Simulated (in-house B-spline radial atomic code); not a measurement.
**Os²²⁺: excited configurations**

How much energy does it take to promote electrons of Os²²⁺ to other shells? Each configuration is solved by itself and compared with the reference.

The numbers are computed with in-house B-spline radial atomic code version 1 (Dirac-Hartree-Fock, average of configuration, Fermi nucleus, basis-set limit), except any that are marked as measured or tabulated.

## (1) What is computed

```
element       : osmium (Z = 76)
charge        : +22
electrons     : 54
configuration : [Kr] 4d10 4f8
Hamiltonian   : Dirac-Coulomb
nucleus       : Fermi, rms radius 5.413 fm
```

Outer shells as boxes (Hund's rule):

[Kr] 4d10 4f8
```
[Kr] core
4d [↑↓][↑↓][↑↓][↑↓][↑↓]
4f [↑↓][↑ ][↑ ][↑ ][↑ ][↑ ][↑ ]
```

The boxes draw the filling by Hund's rule, which heavy ions in jj coupling don't follow; these runs average over all states of the configuration.

Settings of the run:

```ini
Z = 76
electrons = 54.0
configuration = [Kr] 4d10 4f8
hamiltonian = dirac
method = hf
spin_polarised = False
nucleus = fermi
rms_radius = 5.4126
mass_number = 192
atomic_mass = 191.961478765
speed_of_light = 137.035999084
```

From the earlier run of the reference: total energy -17072.586254 hartree. Levels, eight at most:

```csv
orbital,occupation,energy (eV),<r> (bohr)
3d5/2,6,-2627.18,0.1776
4s1/2,2,-1275.69,0.4224
4p1/2,2,-1164.28,0.4244
4p3/2,4,-1077.88,0.4518
4d3/2,4,-893.34,0.4551
4d5/2,6,-876.47,0.4640
4f5/2,3.42857,-650.35,0.4600
4f7/2,4.57143,-646.66,0.4641
```

## (2) [Kr] 4d9 4f8 8g1

Changes to the settings of step 1:

```diff
@@ -2,3 +2,3 @@
 electrons = 54.0
-configuration = [Kr] 4d10 4f8
+configuration = [Kr] 4d9 4f8 8g1
 hamiltonian = dirac
```

From the run's result record (rounded, not every field):

```text
{
  "status": "converged",
  "scf [iteration, energy, orbital gradient]": [
    [1, -16936.8939862, 4.12],
    [2, -17027.9362181, 1.56],
    [3, -17042.734654, 0.472],
    [4, -17044.3397465, 0.147],
    [5, -17044.4832453, 0.0602],
    [6, -17044.5111237, 0.00427],
    [7, -17044.511219, 0.000223],
    [8, -17044.5112192, 1.07e-05],
    [9, -17044.5112192, 5.16e-07]
  ],
  "energy [hartree]": {"total": -17044.5112192, "kinetic": 19358.4543852, "nuclear": -41391.2851026, "coulomb": 5292.0634565, "exact_exchange": -303.743958363},
  "breit [hartree]": {"gaunt": 21.02251, "retardation": -2.22407, "frequency_dependence": -0.3822837},
  "qed [hartree]": {"self_energy": 15.51545, "uehling": -3.002027, "wichmann_kroll": 0.1240432},
  "recoil [hartree]": 0.03010961,
  "total_with_corrections [hartree]": -17013.4274939,
  "orbitals [hartree, bohr; first row names the columns]": [
    ["name", "occ", "eps", "<r>"],
    ["1s1/2", 2.0, -2757.0817, 0.017734],
    ["2s1/2", 2.0, -505.61875, 0.074211],
    ["2p1/2", 2.0, -484.14961, 0.061377],
    ["2p3/2", 4.0, -427.76466, 0.069526],
    ["3s1/2", 2.0, -138.6479, 0.19264],
    ["3p1/2", 2.0, -129.10813, 0.18302],
    ["3p3/2", 4.0, -116.58569, 0.19779],
    ["3d3/2", 4.0, -100.85158, 0.17317],
    ["3d5/2", 6.0, -98.168574, 0.17772],
    ["4s1/2", 2.0, -48.198515, 0.42072],
    ["4p1/2", 2.0, -44.078154, 0.42241],
    ["4p3/2", 4.0, -40.868583, 0.44947],
    ["4d3/2", 3.6, -34.148851, 0.45134],
    ["4d5/2", 5.4, -33.519922, 0.45998],
    ["4f5/2", 3.4286, -25.194358, 0.4533],
    ["4f7/2", 4.5714, -25.054845, 0.4572],
    ["8g7/2", 0.44444, -4.2726966, 3.5801],
    ["8g9/2", 0.55556, -4.2716825, 3.5815]
  ],
  "sum_r [bohr^k]": {"-1": 544.6574, "1": 18.70432, "2": 21.11219},
  "energy_minus_base [hartree]": 28.0750345,
  "energy_minus_base_with_corrections [hartree]": 28.0554628
}
```

It took 2.5 s on 1 thread, shared host.

energy_minus_base is the energy less that of the reference run.

## (3) Configuration [Kr] 4d10 4f7 5d1

Changes to the settings of step 2:

```diff
@@ -2,3 +2,3 @@
 electrons = 54.0
-configuration = [Kr] 4d9 4f8 8g1
+configuration = [Kr] 4d10 4f7 5d1
 hamiltonian = dirac
```

From the record:

```text
{
  "status": "converged",
  "scf [iteration, energy, orbital gradient]": [
    [1, -16962.1994053, 4.08],
    [2, -17048.2170331, 1.5],
    [3, -17063.4535163, 0.496],
    [4, -17065.0741099, 0.156],
    [5, -17065.2126513, 0.0574],
    [6, -17065.2411832, 0.00368],
    [7, -17065.2412557, 0.0002],
    [8, -17065.2412559, 7.95e-06],
    [9, -17065.2412559, 2.87e-07]
  ],
  "energy [hartree]": {"total": -17065.2412559, "kinetic": 19379.8575329, "nuclear": -41476.6453064, "coulomb": 5337.07308098, "exact_exchange": -305.526563475},
  "breit [hartree]": {"gaunt": 21.05613, "retardation": -2.229284, "frequency_dependence": -0.3822569},
  "qed [hartree]": {"self_energy": 15.51474, "uehling": -3.001787, "wichmann_kroll": 0.1240333},
  "recoil [hartree]": 0.03013119,
  "total_with_corrections [hartree]": -17034.1295495,
  "orbitals [hartree, bohr; first row names the columns]": [
    ["name", "occ", "eps", "<r>"],
    ["1s1/2", 2.0, -2755.9489, 0.017734],
    ["2s1/2", 2.0, -504.57044, 0.074223],
    ["2p1/2", 2.0, -483.07756, 0.061389],
    ["2p3/2", 4.0, -426.71023, 0.069541],
    ["3s1/2", 2.0, -137.83638, 0.19273],
    ["3p1/2", 2.0, -128.28045, 0.18312],
    ["3p3/2", 4.0, -115.77392, 0.19791],
    ["3d3/2", 4.0, -100.0092, 0.17306],
    ["3d5/2", 6.0, -97.332648, 0.1776],
    ["4s1/2", 2.0, -47.51105, 0.42096],
    ["4p1/2", 2.0, -43.407466, 0.42268],
    ["4p3/2", 4.0, -40.200092, 0.4498],
    ["4d3/2", 4.0, -33.400616, 0.45221],
    ["4d5/2", 6.0, -32.77212, 0.46094],
    ["4f5/2", 3.0, -24.51596, 0.45438],
    ["4f7/2", 4.0, -24.376858, 0.45832],
    ["5d3/2", 0.4, -16.476737, 0.94759],
    ["5d5/2", 0.6, -16.298948, 0.95902]
  ],
  "sum_r [bohr^k]": {"-1": 545.7806, "1": 16.09787, "2": 7.584524},
  "energy_minus_base [hartree]": 7.34499781,
  "energy_minus_base_with_corrections [hartree]": 7.35340715
}
```

It took 2.2 s on 1 thread, shared host.

## (4) Run with [Kr] 4d10 4f7 7p1

Changes to the settings of step 3:

```diff
@@ -2,3 +2,3 @@
 electrons = 54.0
-configuration = [Kr] 4d10 4f7 5d1
+configuration = [Kr] 4d10 4f7 7p1
 hamiltonian = dirac
```

From the record:

```text
{
  "status": "converged",
  "scf [iteration, energy, orbital gradient]": [
    [1, -16952.8037932, 4.09],
    [2, -17041.5088247, 1.42],
    [3, -17055.2036268, 0.471],
    [4, -17056.7097524, 0.15],
    [5, -17056.8488678, 0.0542],
    [6, -17056.8746373, 0.00325],
    [7, -17056.874688, 0.000162],
    [8, -17056.8746881, 7.38e-06],
    [9, -17056.8746881, 3.52e-07]
  ],
  "energy [hartree]": {"total": -17056.8746881, "kinetic": 19371.7503113, "nuclear": -41429.7202704, "coulomb": 5306.39388013, "exact_exchange": -305.298609123},
  "breit [hartree]": {"gaunt": 21.05364, "retardation": -2.228741, "frequency_dependence": -0.3824758},
  "qed [hartree]": {"self_energy": 15.51553, "uehling": -3.001881, "wichmann_kroll": 0.1240375},
  "recoil [hartree]": 0.03012443,
  "total_with_corrections [hartree]": -17025.7644469,
  "orbitals [hartree, bohr; first row names the columns]": [
    ["name", "occ", "eps", "<r>"],
    ["1s1/2", 2.0, -2756.5745, 0.017734],
    ["2s1/2", 2.0, -505.20019, 0.074222],
    ["2p1/2", 2.0, -483.7088, 0.061388],
    ["2p3/2", 4.0, -427.34046, 0.069539],
    ["3s1/2", 2.0, -138.43183, 0.19271],
    ["3p1/2", 2.0, -128.87906, 0.18309],
    ["3p3/2", 4.0, -116.36858, 0.19787],
    ["3d3/2", 4.0, -100.60839, 0.17303],
    ["3d5/2", 6.0, -97.930612, 0.17757],
    ["4s1/2", 2.0, -48.056321, 0.4207],
    ["4p1/2", 2.0, -43.951772, 0.42236],
    ["4p3/2", 4.0, -40.739228, 0.44937],
    ["4d3/2", 4.0, -33.933377, 0.45164],
    ["4d5/2", 6.0, -33.303098, 0.46032],
    ["4f5/2", 3.0, -25.053374, 0.45306],
    ["4f7/2", 4.0, -24.913487, 0.45697],
    ["7p1/2", 0.33333, -8.1552781, 2.0898],
    ["7p3/2", 0.66667, -7.919265, 2.1529]
  ],
  "sum_r [bohr^k]": {"-1": 545.1632, "1": 17.25647, "2": 11.60723},
  "energy_minus_base [hartree]": 15.7115657,
  "energy_minus_base_with_corrections [hartree]": 15.7185097
}
```

Wall time 2.9 s (1 thread, shared host).

## (5) Configuration [Kr] 4d10 4f7 7g1

Changes to the settings of step 4:

```diff
@@ -2,3 +2,3 @@
 electrons = 54.0
-configuration = [Kr] 4d10 4f7 7p1
+configuration = [Kr] 4d10 4f7 7g1
 hamiltonian = dirac
```

From the record:

```text
{
  "status": "converged",
  "scf [iteration, energy, orbital gradient]": [
    [1, -16950.0953784, 4.1],
    [2, -17039.2575089, 1.36],
    [3, -17052.8010672, 0.453],
    [4, -17054.302459, 0.146],
    [5, -17054.4428725, 0.0527],
    [6, -17054.4684308, 0.00333],
    [7, -17054.4684852, 0.00018],
    [8, -17054.4684853, 8.56e-06],
    [9, -17054.4684853, 4.07e-07]
  ],
  "energy [hartree]": {"total": -17054.4684853, "kinetic": 19369.0171091, "nuclear": -41420.0210124, "coulomb": 5301.80995812, "exact_exchange": -305.274540141},
  "breit [hartree]": {"gaunt": 21.04808, "retardation": -2.227852, "frequency_dependence": -0.3823029},
  "qed [hartree]": {"self_energy": 15.5152, "uehling": -3.001878, "wichmann_kroll": 0.1240371},
  "recoil [hartree]": 0.0301227,
  "total_with_corrections [hartree]": -17023.3630789,
  "orbitals [hartree, bohr; first row names the columns]": [
    ["name", "occ", "eps", "<r>"],
    ["1s1/2", 2.0, -2756.6981, 0.017734],
    ["2s1/2", 2.0, -505.30771, 0.074221],
    ["2p1/2", 2.0, -483.81868, 0.061387],
    ["2p3/2", 4.0, -427.44846, 0.069538],
    ["3s1/2", 2.0, -138.52144, 0.1927],
    ["3p1/2", 2.0, -128.96922, 0.18308],
    ["3p3/2", 4.0, -116.45709, 0.19786],
    ["3d3/2", 4.0, -100.70092, 0.17302],
    ["3d5/2", 6.0, -98.022585, 0.17756],
    ["4s1/2", 2.0, -48.127688, 0.42066],
    ["4p1/2", 2.0, -44.022897, 0.42234],
    ["4p3/2", 4.0, -40.809511, 0.44934],
    ["4d3/2", 4.0, -34.006008, 0.45158],
    ["4d5/2", 6.0, -33.375467, 0.46025],
    ["4f5/2", 3.0, -25.127692, 0.45295],
    ["4f7/2", 4.0, -24.987681, 0.45687],
    ["7g7/2", 0.44444, -5.5922591, 2.6236],
    ["7g9/2", 0.55556, -5.5910091, 2.6248]
  ],
  "sum_r [bohr^k]": {"-1": 545.0355, "1": 17.74709, "2": 14.39263},
  "energy_minus_base [hartree]": 18.1177684,
  "energy_minus_base_with_corrections [hartree]": 18.1198778
}
```

Wall time 3.2 s (1 thread, shared host).

## (6) Run with [Kr] 4d10 4f7 6d1

Changes to the settings of step 5:

```diff
@@ -2,3 +2,3 @@
 electrons = 54.0
-configuration = [Kr] 4d10 4f7 7g1
+configuration = [Kr] 4d10 4f7 6d1
 hamiltonian = dirac
```

From the record:

```text
{
  "status": "converged",
  "scf [iteration, energy, orbital gradient]": [
    [1, -16955.463329, 4.09],
    [2, -17043.1582274, 1.44],
    [3, -17057.5207086, 0.474],
    [4, -17059.067136, 0.149],
    [5, -17059.202985, 0.0547],
    [6, -17059.2300859, 0.0034],
    [7, -17059.2301451, 0.00019],
    [8, -17059.2301453, 9.24e-06],
    [9, -17059.2301453, 3.79e-07]
  ],
  "energy [hartree]": {"total": -17059.2301453, "kinetic": 19373.8259355, "nuclear": -41444.2249729, "coulomb": 5316.51469715, "exact_exchange": -305.345805129},
  "breit [hartree]": {"gaunt": 21.05219, "retardation": -2.228591, "frequency_dependence": -0.3822828},
  "qed [hartree]": {"self_energy": 15.51499, "uehling": -3.001835, "wichmann_kroll": 0.1240353},
  "recoil [hartree]": 0.03012624,
  "total_with_corrections [hartree]": -17028.1215128,
  "orbitals [hartree, bohr; first row names the columns]": [
    ["name", "occ", "eps", "<r>"],
    ["1s1/2", 2.0, -2756.3777, 0.017734],
    ["2s1/2", 2.0, -504.99384, 0.074222],
    ["2p1/2", 2.0, -483.50274, 0.061388],
    ["2p3/2", 4.0, -427.13406, 0.06954],
    ["3s1/2", 2.0, -138.23498, 0.19271],
    ["3p1/2", 2.0, -128.68078, 0.1831],
    ["3p3/2", 4.0, -116.17165, 0.19789],
    ["3d3/2", 4.0, -100.41081, 0.17304],
    ["3d5/2", 6.0, -97.73344, 0.17758],
    ["4s1/2", 2.0, -47.873993, 0.42078],
    ["4p1/2", 2.0, -43.76941, 0.42247],
    ["4p3/2", 4.0, -40.558348, 0.44951],
    ["4d3/2", 4.0, -33.755747, 0.45177],
    ["4d5/2", 6.0, -33.125967, 0.46046],
    ["4f5/2", 3.0, -24.874277, 0.45338],
    ["4f7/2", 4.0, -24.734629, 0.4573],
    ["6d3/2", 0.4, -10.406406, 1.5518],
    ["6d5/2", 0.6, -10.319341, 1.5658]
  ],
  "sum_r [bohr^k]": {"-1": 545.354, "1": 16.68956, "2": 9.274778},
  "energy_minus_base [hartree]": 13.3561084,
  "energy_minus_base_with_corrections [hartree]": 13.3614439
}
```

Run time: 2.7 s. Hardware: 1 thread, shared host.

## (7) The excitation energies

| net move | configuration | energy above the reference (eV) | with Breit, QED, recoil (eV) | largest <r> (bohr) |
| --- | --- | --- | --- | --- |
| 4f → 5d | [Kr] 4d10 4f7 5d1 | 199.87 | 200.10 | 0.959 |
| 4f → 6d | [Kr] 4d10 4f7 6d1 | 363.44 | 363.58 | 1.57 |
| 4f → 7p | [Kr] 4d10 4f7 7p1 | 427.53 | 427.72 | 2.15 |
| 4f → 7g | [Kr] 4d10 4f7 7g1 | 493.01 | 493.07 | 2.62 |
| 4d → 8g | [Kr] 4d9 4f8 8g1 | 763.96 | 763.43 | 3.58 |

Quantum defects of the promoted electron, δ = n − ζ/√(−2ε) with ζ = 23 and ε its orbital energy in hartree:

| promotion | δ |
| --- | --- |
| 4f → 5d | 0.980 |
| 4f → 6d | 0.946 |
| 4f → 7p | 1.249 |
| 4f → 7g | 0.122 |
| 4d → 8g | 0.132 |

**Reading.** The energies run from 199.87 eV (4f → 5d) to 763.96 eV (4d → 8g). Koopmans' estimate of the ionisation threshold is 646.66 eV; 1 configuration exceeds it by over 2 % and could autoionise. These are averages over configurations, without correlation, not spectroscopic levels.
